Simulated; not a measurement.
# H6OSSi2: energies of removing a hydrogen

Wanted for H6OSSi2: energies of removing a hydrogen.

Program: the Python package of the program. Level of theory: B3LYP/6-31G. These are calculated values, not measurements.

**1. Starting point**

Bond lengths: O1–Si2 1.623 Å, Si2–Si3 2.306 Å, Si3–S4 2.194 Å, O1–H5 0.990 Å, Si2–H6 1.482 Å, Si2–H7 1.502 Å, Si3–H8 1.447 Å, Si3–H9 1.554 Å, S4–H10 1.303 Å. Angles: O1–Si2–Si3 109.4°, O1–Si2–H6 110.1°, O1–Si2–H7 109.0°, Si3–Si2–H6 111.5°, Si3–Si2–H7 108.5°, H6–Si2–H7 108.3°, Si2–O1–H5 120.0°, Si2–Si3–S4 111.3°, Si2–Si3–H8 113.8°, Si2–Si3–H9 109.9°, S4–Si3–H8 108.4°, S4–Si3–H9 105.5°, H8–Si3–H9 107.6°, Si3–S4–H10 95.8°.

The script holds or builds the structure itself.

**2. Script**

Input file h6ossi2_bde.py:

```python
"""Cost of removing each kind of hydrogen from H6OSSi2, fragments frozen."""

import dft as az


def total_energy(molecule, charge=0, unpaired=0):
    calc = (
        molecule.calculation()
        .basis(gaussian="6-31G")
        .functional("b3lyp")
    )
    if charge:
        calc = calc.charge(charge)
    if unpaired:
        calc = calc.spin("collinear", total=unpaired)
    return calc.run().report["free_energy_ev"]

def without(molecule, index):
    rest = az.Crystal.molecule()
    for i, site in enumerate(molecule.cartesian_sites):
        if i != index:
            rest = rest.atom(site.symbol, site.position_ang)
    return rest

geometry = (
    az.Crystal.molecule()
    .atom("O", (-1.9985, 0.5024, -0.6845))
    .atom("Si", (-0.9369, 0.6823, 0.53))
    .atom("Si", (0.6783, -0.9571, 0.3833))
    .atom("S", (1.7296, -0.8696, -1.541))
    .atom("H", (-1.714, 0.6678, -1.6183))
    .atom("H", (-1.641, 0.636, 1.8327))
    .atom("H", (-0.2704, 2.0222, 0.4023))
    .atom("H", (0.1677, -2.2987, 0.5647))
    .atom("H", (1.7705, -0.7205, 1.4633))
    .atom("H", (2.2979, 0.284, -1.3295))
)

whole = total_energy(geometry, 0)
hydrogen = total_energy(az.Crystal.molecule().atom("H", (0, 0, 0)), 0, 1)
print(f"E(molecule) = {whole:.5f} eV, E(H) = {hydrogen:.5f} eV")
for index in [4, 6, 8]:
    radical = total_energy(without(geometry, index), 0, 1)
    print(f"H{index}: homolysis {96.485332 * (radical + hydrogen - whole):.1f} kJ/mol")
    anion = total_energy(without(geometry, index), -1)
    print(f"H{index}: loss of a proton {96.485332 * (anion - whole):.1f} kJ/mol")
```

**3. Launch**

Launch:

```console
$ python h6ossi2_bde.py
```

Output:

```text
E(molecule) = -28733.11608 eV, E(H) = -13.61312 eV
H4: homolysis 459.8 kJ/mol
H4: loss of a proton 1533.9 kJ/mol
H6: homolysis 360.0 kJ/mol
H6: loss of a proton 1595.0 kJ/mol
H8: homolysis 348.3 kJ/mol
H8: loss of a proton 1557.9 kJ/mol
```

It took 22 s on 1 thread of Intel Xeon Platinum 8375C at 2.90GHz (Ice Lake), shared host; peak memory 0.25 GiB.

**4. What the script built**

Run 8 starts from these 9 atoms:

```xyz
9

O    -1.998    0.502   -0.684
Si   -0.937    0.682    0.530
Si    0.678   -0.957    0.383
S     1.730   -0.870   -1.541
H    -1.714    0.668   -1.618
H    -1.641    0.636    1.833
H    -0.270    2.022    0.402
H     0.168   -2.299    0.565
H     2.298    0.284   -1.329
```

**5. The engine's runs**

The 8 runs, in the order started:

| run | system | unpaired or total moment | energy (eV) | <S²> | SCF cycles | CPU time (s) |
| --- | --- | --- | --- | --- | --- | --- |
| 1 | H6OSSi2 | not set | -28733.1161 | 0.00 | 16 | 2 |
| 2 | H | 1 | -13.6131 | 0.75 | 8 | 0.04 |
| 3 | H5OSSi2 | 1 | -28714.7371 | 0.76 | 51 | 7.2 |
| 4 | H5OSSi2, charge -1 | not set | -28717.2179 | 0.00 | 18 | 1.8 |
| 5 | H5OSSi2 | 1 | -28715.7719 | 0.75 | 19 | 3.2 |
| 6 | H5OSSi2, charge -1 | not set | -28716.5850 | 0.00 | 17 | 1.9 |
| 7 | H5OSSi2 | 1 | -28715.8928 | 0.75 | 20 | 3.4 |
| 8 | H5OSSi2, charge -1 | not set | -28716.9691 | 0.00 | 17 | 2 |

Totals carry meaning only in balanced differences at one level of theory.

**6. Outcome**

| quantity | value |
| --- | --- |
| weakest bond to hydrogen among those tried (homolysis) | H8 (counted from 0), 348.3 kJ/mol |
| easiest loss of a proton among those tried | H4, 1533.9 kJ/mol |
| runs compared | 8 |

In words: Atoms are numbered as in the script, from 0. The fragments aren't relaxed and zero-point energy is left out, so these aren't bond dissociation enthalpies. Losing a bare proton in the gas phase costs far more than homolysis, as charges must be parted. All 8 runs converged (8 to 51 cycles). Notes:
- The geometry is a force-field or estimated start, not a minimum of this method, and the basis set is short of its limit. All parts are taken at fixed geometry, without zero-point energy.
- b3lyp holds the VWN-RPA fit, as in Gaussian; the form of ORCA and Turbomole is b3lyp5.
- Anions want diffuse functions, which this basis lacks.
